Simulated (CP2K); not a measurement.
# C2H8B2 (SMILES BB(C)C): a chain of runs, part 2 of 2

CP2K 2026.2. The steps go on from the part before.

### 3 A structure relaxation at PM3 (run 2)

gas.inp reads:

```
&GLOBAL
 PROJECT gas
 RUN_TYPE GEO_OPT
 PRINT_LEVEL LOW
&END GLOBAL

&FORCE_EVAL
 METHOD QUICKSTEP
 &DFT
  # Quickstep
  &QS
   METHOD PM3
   EPS_DEFAULT 1.0E-10
   &SE
    &COULOMB
     CUTOFF [angstrom] 50
     RC_RANGE [angstrom] 0
    &END COULOMB
    &EXCHANGE
     CUTOFF [angstrom] 50
     RC_RANGE [angstrom] 0
    &END EXCHANGE
   &END SE
  &END QS
  # isolated system
  &POISSON
   PERIODIC NONE
   POISSON_SOLVER ANALYTIC
  &END POISSON
  &SCF
   SCF_GUESS ATOMIC
   EPS_SCF 1.0E-06
   MAX_SCF 150
   ADDED_MOS 2
   &DIAGONALIZATION
    ALGORITHM STANDARD
   &END DIAGONALIZATION
   &MIXING
    METHOD DIRECT_P_MIXING
    ALPHA 0.4
   &END MIXING
  &END SCF
  # extra output
  &PRINT
   &MOMENTS
    PERIODIC F
    REFERENCE COM
    MAX_MOMENT 1
   &END MOMENTS
   &MULLIKEN OFF
   &END MULLIKEN
   &HIRSHFELD OFF
   &END HIRSHFELD
  &END PRINT
 &END DFT
 # atoms, cell and kinds
 &SUBSYS
  &CELL
   ABC 13.1 13.8 14.4
   PERIODIC NONE
  &END CELL
  &COORD
   UNIT bohr
   B     -1.9693025     2.7499106    -0.2230633
   B     -0.1777854     0.2500108    -0.0144564
   C      0.6922256    -0.8986593     2.6190470
   C      0.8177601    -1.2082342    -2.4430568
   H     -3.3092185     3.1265141    -1.9491977
   H     -2.0313006     4.3181149     1.3459177
   H     -0.5775381    -0.4910075     4.1833434
   H      2.5065138    -0.0470542     3.0997745
   H      1.0017438    -2.9305873     2.5550609
   H     -0.5706217    -2.6577864    -2.9109908
   H      2.6000742    -2.1849580    -2.1330662
   H      1.0126097    -0.0285727    -4.1153511
  &END COORD
  &TOPOLOGY
   &CENTER_COORDINATES
   &END CENTER_COORDINATES
  &END TOPOLOGY
 &END SUBSYS
&END FORCE_EVAL

# ionic moves
&MOTION
 &GEO_OPT
  OPTIMIZER BFGS
  MAX_ITER 100
  MAX_FORCE 4.5E-04
  RMS_FORCE 3.0E-04
 &END GEO_OPT
 # extra output
 &PRINT
  &TRAJECTORY
   &EACH
    GEO_OPT 1
   &END EACH
  &END TRAJECTORY
  &FORCES ON
   &EACH
    GEO_OPT 1
   &END EACH
  &END FORCES
  &RESTART OFF
  &END RESTART
  &RESTART_HISTORY OFF
  &END RESTART_HISTORY
 &END PRINT
&END MOTION
```

On the command line:

```
$ OMP_NUM_THREADS=1 cp2k.psmp gas.inp > gas.out
```

Output, shortened:

```text
CP2K| version string:                                       CP2K version 2026.2
[...]
 GLOBAL| Method name                                                        CP2K
[...]
 GLOBAL| Run type                                                        GEO_OPT
[...]
                             - Atoms:                                         12
[...]
                             - Spherical basis functions:                     24
[...]
 Number of electrons:                                                         22
[...]
     1 P_Mix/Diag. 0.40E+00    0.0     0.85678325       -11.2975698481 -1.13E+01
[...]
  *** SCF run converged in    18 steps ***
[...]
 ENERGY| Total FORCE_EVAL ( QS ) energy [hartree]            -17.498880139849447
[...]
 OPT| Step number                                                              0
[...]
 OPT| Total energy [hartree]                                      -17.4988801398
[...]
 OPT| Step number                                                             25
[...]
 OPT| Total energy [hartree]                                      -17.5106360105
[...]
 OPT| Step number                                                             26
[...]
 OPT| Total energy [hartree]                                      -17.5106362472
[...]
 ***                    GEOMETRY OPTIMIZATION COMPLETED                      ***
[...]
     6 DIIS/Diag.  0.25E-06    0.0     0.00000069       -17.5106362472 -5.37E-10
  *** SCF run converged in     6 steps ***
  Core-core repulsion energy [eV]:                           1222.35618439762607
  Core Hamiltonian energy [eV]:                              -683.54018927021752
  Two-electron integral energy [eV]:                        -2030.60927924421003
  Electronic energy [eV]:                                   -1698.84482889232254
  Total energy [eV]:                                         -476.48864449469636
  Atomic reference energy [eV]:                               475.93091837137081
  Heat of formation [kcal/mol]:                               -12.86147096306065
[...]
 SE_DIPOLE| Moment [Debye]         -0.21281026       0.29894157      -0.02220412
 SE_DIPOLE| Derivative [a.u.]       0.00000000       0.00000000       0.00000000
 ENERGY| Total FORCE_EVAL ( QS ) energy [hartree]            -17.510636247185623
[...]
```

Wall time 0.84 s (1 thread of Arm Neoverse V1, shared host).

The path in brief:

```tsv
step	energy from the first frame kept (eV)	largest force (eV/Å)
1	0.0000	0.4485
3	-0.0437	0.2861
5	-0.0702	0.1643
7	-0.1063	0.3949
9	-0.1647	0.2277
11	-0.2022	0.3404
13	-0.2301	0.6506
15	-0.2430	0.3856
17	-0.2536	0.1173
19	-0.2593	0.0278
21	-0.2594	0.0064
23	-0.2594	0.0055
25	-0.2594	0.0049
27	-0.2594	0.0050
```

After the run. Bond lengths: B1–B2 1.578 Å, B2–C3 1.544 Å, B2–C4 1.544 Å, B1–H5 1.182 Å, B1–H6 1.182 Å, C3–H7 1.091 Å, C3–H8 1.093 Å, C3–H9 1.092 Å, C4–H10 1.093 Å, C4–H11 1.092 Å, C4–H12 1.091 Å. Some angles: B1–B2–C3 118.3°, B1–B2–C4 118.4°, C3–B2–C4 123.3°, B2–B1–H5 117.6°, B2–B1–H6 117.7°, B2–C3–H7 112.4°, B2–C3–H8 107.8°, B2–C3–H9 110.5°, B2–C4–H10 107.9°, B2–C4–H11 110.5°.

### 4 A band of images between two shapes at PM3 (band type IT-NEB, end cart set, images 5, spring 0.02 Eh/bohr^2) (run 3)

start.xyz reads:

```xyz
12

B      6.653360     7.961057     7.034115
B      7.569935     6.681309     7.136919
C      7.971602     6.178391     8.540169
C      8.019582     5.995673     5.828736
H      7.184306     9.016589     7.015623
H      5.484444     7.796240     6.980405
H      7.237324     6.445039     9.301916
H      8.928341     6.638179     8.799097
H      8.097542     5.093594     8.537481
H      7.278103     5.233322     5.578176
H      8.987370     5.507728     5.962542
H      8.092730     6.699402     4.998084
```

end.xyz reads:

```xyz
12

B      6.171772     7.943425     7.035176
B      7.088538     6.663501     7.136972
C      7.364827     6.069181     8.534832
C      7.664682     6.067397     5.834478
H      5.012630     7.776274     6.877419
H      6.693620     9.000102     7.122166
H      6.577890     6.308086     9.251919
H      8.307416     6.487188     8.896139
H      7.467532     4.983411     8.474657
H      6.978099     5.290932     5.488886
H      8.639297     5.610690     6.020485
H      7.772169     6.815518     5.047497
```

run.inp reads:

```
&global
  project_name run
  run_type BAND
  print_level LOW
&end global
&force_eval
  method Quickstep
  &dft
    ! Quickstep
    &qs
      method PM3
      eps_default 1.0E-10
      &se
        &coulomb
          cutoff [angstrom] 50
          rc_range [angstrom] 0
        &end coulomb
        &exchange
          cutoff [angstrom] 50
          rc_range [angstrom] 0
        &end exchange
      &end se
    &end qs
    ! no periodic images
    &poisson
      periodic NONE
      poisson_solver ANALYTIC
    &end poisson
    ! SCF settings
    &scf
      scf_guess ATOMIC
      eps_scf 1.0E-06
      max_scf 150
      added_mos 2
      &diagonalization
        algorithm STANDARD
      &end diagonalization
      &mixing
        method DIRECT_P_MIXING
        alpha 0.4
      &end mixing
    &end scf
    &print
      &mulliken OFF
      &end mulliken
      &hirshfeld OFF
      &end hirshfeld
    &end print
  &end dft
  ! atoms, cell and kinds
  &subsys
    ! vacuum box
    &cell
      abc 14 14 14.3
      periodic NONE
    &end cell
    &topology
      coord_file_name start.xyz
      coord_file_format XYZ
    &end topology
  &end subsys
&end force_eval
&motion
  &band
    band_type IT-NEB
    number_of_replica 5
    k_spring 0.02
    rotate_frames T
    align_frames T
    &convergence_control
      max_force 0.001
      rms_force 0.0007
      max_dr 0.005
      rms_dr 0.003
    &end convergence_control
    &optimize_band
      opt_type DIIS
      &diis
        max_steps 60
        n_diis 3
        no_ls T
        stepsize 1.0
        max_stepsize 2.0
      &end diis
    &end optimize_band
    &replica
      coord_file_name start.xyz
    &end replica
    &replica
      coord_file_name end.xyz
    &end replica
    &program_run_info
      initial_configuration_info T
    &end program_run_info
    &convergence_info ON
    &end convergence_info
  &end band
  ! extra output
  &print
    &restart OFF
    &end restart
    &restart_history OFF
    &end restart_history
  &end print
&end motion
```

On the command line:

```
$ OMP_NUM_THREADS=1 cp2k.psmp run.inp > run.out
```

Output:

```text
CP2K| version string:                                       CP2K version 2026.2
 CP2K| Input file name                                                   run.inp

 GLOBAL| Basis set file name                                           BASIS_SET
 GLOBAL| Potential file name                                           POTENTIAL
 GLOBAL| Coordinate file name                                          start.xyz
 GLOBAL| Method name                                                        CP2K
 GLOBAL| Project name                                                        run
 GLOBAL| Run type                                                           BAND
 GLOBAL| FFT library                                                       FFTW3
 GLOBAL| Diagonalization library                                       ScaLAPACK
 GLOBAL| Global print level                                                  LOW
 GLOBAL| Total number of message passing processes                             1
 GLOBAL| Number of threads for this process                                    1
 GLOBAL| CPU model name                                                  UNKNOWN

 GENERATE|  Preliminary Number of Bonds generated:                             0
 GENERATE|  Achieved consistency in connectivity generation.

                                   2008 - 2015

 SEMIEMPIRICAL|                             Coulomb Integral cutoff/taper values
 SEMIEMPIRICAL| Cutoff [a.u.]                                             94.486
 SEMIEMPIRICAL| Taper  [a.u.]                                             94.486
 SEMIEMPIRICAL| Range  [a.u.]                                              0.000

 SEMIEMPIRICAL|                            Exchange Integral cutoff/taper values
 SEMIEMPIRICAL| Cutoff [a.u.]                                             94.486
 SEMIEMPIRICAL| Taper  [a.u.]                                             94.486
 SEMIEMPIRICAL| Range  [a.u.]                                              0.000

 TOTAL NUMBERS AND MAXIMUM NUMBERS

  Total number of            - Atomic kinds:                                   3
                             - Atoms:                                         12
                             - Shell sets:                                    16
                             - Shells:                                        16
                             - Primitive Cartesian functions:                 96
                             - Cartesian basis functions:                     24
                             - Spherical basis functions:                     24

  Maximum angular momentum of the orbital basis functions:                     1

 SCF PARAMETERS         Density guess:                                    ATOMIC
                        --------------------------------------------------------
                        max_scf:                                             150
                        max_scf_history:                                       0
                        max_diis:                                              4
                        --------------------------------------------------------
                        eps_scf:                                        1.00E-06
                        eps_scf_history:                                0.00E+00
                        eps_diis:                                       1.00E-01
                        eps_eigval:                                     1.00E-05
                        --------------------------------------------------------
                        level_shift [a.u.]:                             0.000000
                        added MOs                                         2    0
                        --------------------------------------------------------
                        Mixing method:                           DIRECT_P_MIXING
                        --------------------------------------------------------
                        No outer SCF
 NEB| Replica_env Setup. START
  (   0 :    0,   0)
 NEB| Replica_env Setup. END

 *******************************************************************************
 *******************************************************************************
 **                                                                           **
 **  ########     ###    ##    ## ########    Nudged Elastic Band Method      **
 **  ##     ##   ## ##   ###   ## ##     ##   String Method                   **
 **  ##     ##  ##   ##  ####  ## ##     ##                                   **
 **  ########  ##     ## ## ## ## ##     ##   Number of Images :            5 **
 **  ##     ## ######### ##  #### ##     ##   Number of Replicas:           1 **
 **  ##     ## ##     ## ##   ### ##     ##   Number of Procs/Rep:          1 **
 **  ########  ##     ## ##    ## ########                                    **
 **                                           T. Laino  2009 - 2015           **
 *******************************************************************************
 *******************************************************************************

 NEB| Building initial set of coordinates. START
 NEB| The number of replica in the input is different from the number
 NEB| of replica requested for NEB. More Replica will be interpolated.
 NEB| Therefore the possibly provided velocities will not be read.

 NEB|***************************************************************************
 NEB| Geometry for Replica Nr. 1 in Angstrom
 NEB|          B         6.653360000    7.961057000    7.034115000
 NEB|          B         7.569935000    6.681309000    7.136919000
 NEB|          C         7.971602000    6.178391000    8.540169000
 NEB|          C         8.019582000    5.995673000    5.828736000
 NEB|          H         7.184306000    9.016589000    7.015623000
 NEB|          H         5.484444000    7.796240000    6.980405000
 NEB|          H         7.237324000    6.445039000    9.301916000
 NEB|          H         8.928341000    6.638179000    8.799097000
 NEB|          H         8.097542000    5.093594000    8.537481000
 NEB|          H         7.278103000    5.233322000    5.578176000
 NEB|          H         8.987370000    5.507728000    5.962542000
 NEB|          H         8.092730000    6.699402000    4.998084000
 NEB|***************************************************************************

 NEB|***************************************************************************
 NEB| Geometry for Replica Nr. 2 in Angstrom
 NEB|          B         6.171772000    7.943425000    7.035176000
 NEB|          B         7.088538000    6.663501000    7.136972000
 NEB|          C         7.364827000    6.069181000    8.534832000
 NEB|          C         7.664682000    6.067397000    5.834478000
 NEB|          H         5.012630000    7.776274000    6.877419000
 NEB|          H         6.693620000    9.000102000    7.122166000
 NEB|          H         6.577890000    6.308086000    9.251919000
 NEB|          H         8.307416000    6.487188000    8.896139000
 NEB|          H         7.467532000    4.983411000    8.474657000
 NEB|          H         6.978099000    5.290932000    5.488886000
 NEB|          H         8.639297000    5.610690000    6.020485000
 NEB|          H         7.772169000    6.815518000    5.047497000
 NEB|***************************************************************************
 NEB| Mapping between input and requested replica so far
 NEB|  1,  2, ... = input replica in sections order,
 NEB| -1, -2, ... = added replica in insertion order (if any),
 NEB|           0 = yet to be completed replica (if any)
 NEB|           1        2        0        0        0
 NEB| Interpolating 3 missing replica by stepwise bisection of distance.

 NEB| Interpolating Nr. 3 missing Replica; next between Replica Nr. 1 and 2.

 NEB|***************************************************************************
 NEB| Geometry for Replica Nr. 3 in Angstrom
 NEB|          B         6.653227967    7.961587519    7.034329528
 NEB|          B         7.569733877    6.681641497    7.136727992
 NEB|          C         7.970869975    6.177848147    8.539849506
 NEB|          C         8.020350227    5.995867183    5.828922731
 NEB|          H         6.333966716    8.406923326    7.005074905
 NEB|          H         6.334970999    8.406448833    6.992038436
 NEB|          H         7.245340036    6.457921366    9.304989063
 NEB|          H         8.936053953    6.623112348    8.792048982
 NEB|          H         8.079760283    5.091247251    8.539745427
 NEB|          H         7.290168167    5.219647944    5.588866968
 NEB|          H         8.996988255    5.524973990    5.958864559
 NEB|          H         8.076053574    6.694716146    4.993025398
 NEB|***************************************************************************
 NEB| Mapping between input and requested replica so far
 NEB|           1       -1        2        0        0

 NEB| Interpolating Nr. 2 missing Replica; next between Replica Nr. 1 and 2.

 NEB|***************************************************************************
 NEB| Geometry for Replica Nr. 4 in Angstrom
 NEB|          B         6.653293984    7.961322259    7.034222264
 NEB|          B         7.569834438    6.681475249    7.136823496
 NEB|          C         7.971235988    6.178119574    8.540009253
 NEB|          C         8.019966114    5.995770092    5.828829365
 NEB|          H         6.759136358    8.711756163    7.010348953
 NEB|          H         5.909707499    8.101344417    6.986221718
 NEB|          H         7.241332018    6.451480183    9.303452532
 NEB|          H         8.932197476    6.630645674    8.795572991
 NEB|          H         8.088651142    5.092420626    8.538613214
 NEB|          H         7.284135584    5.226484972    5.583521484
 NEB|          H         8.992179127    5.516350995    5.960703280
 NEB|          H         8.084391787    6.697059073    4.995554699
 NEB|***************************************************************************
 NEB| Mapping between input and requested replica so far
 NEB|           1       -2       -1        2        0

 NEB| Interpolating Nr. 1 missing Replica; next between Replica Nr. 3 and 4.

 NEB|***************************************************************************
 NEB| Geometry for Replica Nr. 5 in Angstrom
 NEB|          B         6.653161951    7.961852778    7.034436793
 NEB|          B         7.569633315    6.681807746    7.136632489
 NEB|          C         7.970503963    6.177576721    8.539689759
 NEB|          C         8.020734341    5.995964275    5.829016096
 NEB|          H         5.908797074    8.102090489    6.999800858
 NEB|          H         6.760234498    8.711553250    6.997855154
 NEB|          H         7.249348054    6.464362549    9.306525595
 NEB|          H         8.939910429    6.615579023    8.788524973
 NEB|          H         8.070869425    5.090073877    8.540877641
 NEB|          H         7.296200751    5.212810916    5.594212451
 NEB|          H         9.001797382    5.533596986    5.957025839
 NEB|          H         8.067715361    6.692373219    4.990496098
 NEB|***************************************************************************

Program received signal SIGABRT: Process abort signal.

Backtrace for this error:
#0  0x430a1741f957 in ???
#1  0x430a37cd4cac in __pthread_kill_implementation
#2  0x430a37c7bfb7 in raise
#3  0x430a37c65d37 in abort
#4  0x430a17af2d83 in ???
#5  0x430a17af4297 in ???
#6  0x430a189c99ab in ???
#7  0x430a189d3c7b in ???
#8  0x430a1884555b in ???
#9  0x430a176d4d13 in ???
#10  0x430a174ca0cf in ???
#11  0x430a174c5f43 in ???
#12  0x430a174c69cb in ???
#13  0x430a19a84dcb in ???
#14  0x430a190183e7 in ???
#15  0x430a19003eb7 in ???
#16  0x430a19007233 in ???
#17  0x430a17da6e23 in ???
#18  0x430a17da9d0b in ???
#19  0x430a174c0db3 in ???
#20  0x430a174bef13 in ???
#21  0x430a37c66573 in __libc_start_call_main
#22  0x430a37c66657 in __libc_start_main_impl
#23  0x430a174bf06f in ???
#24  0xffffffffffffffff in ???
```

Wall time 0.86 s (1 thread of Arm Neoverse V1, shared host).

The job broke off with an error.

### 5 Outcome

The summary covers parts 1 to 2.

```
                           quantity                value
run 1, PM3: total energy at the end         -17.51062 Eh
          run 1, PM3: dipole moment               0.36 D
      run 1, PM3: heat of formation       -12.9 kcal/mol
run 2, PM3: total energy at the end         -17.51064 Eh
          run 2, PM3: dipole moment               0.37 D
                         run 3, PM3  no result (crashed)
```

**Reading.** The optimisation (run 1, PM3) took 12 steps. The optimisation (run 2, PM3) took 26 steps. 1 of the 3 runs did not end normally.
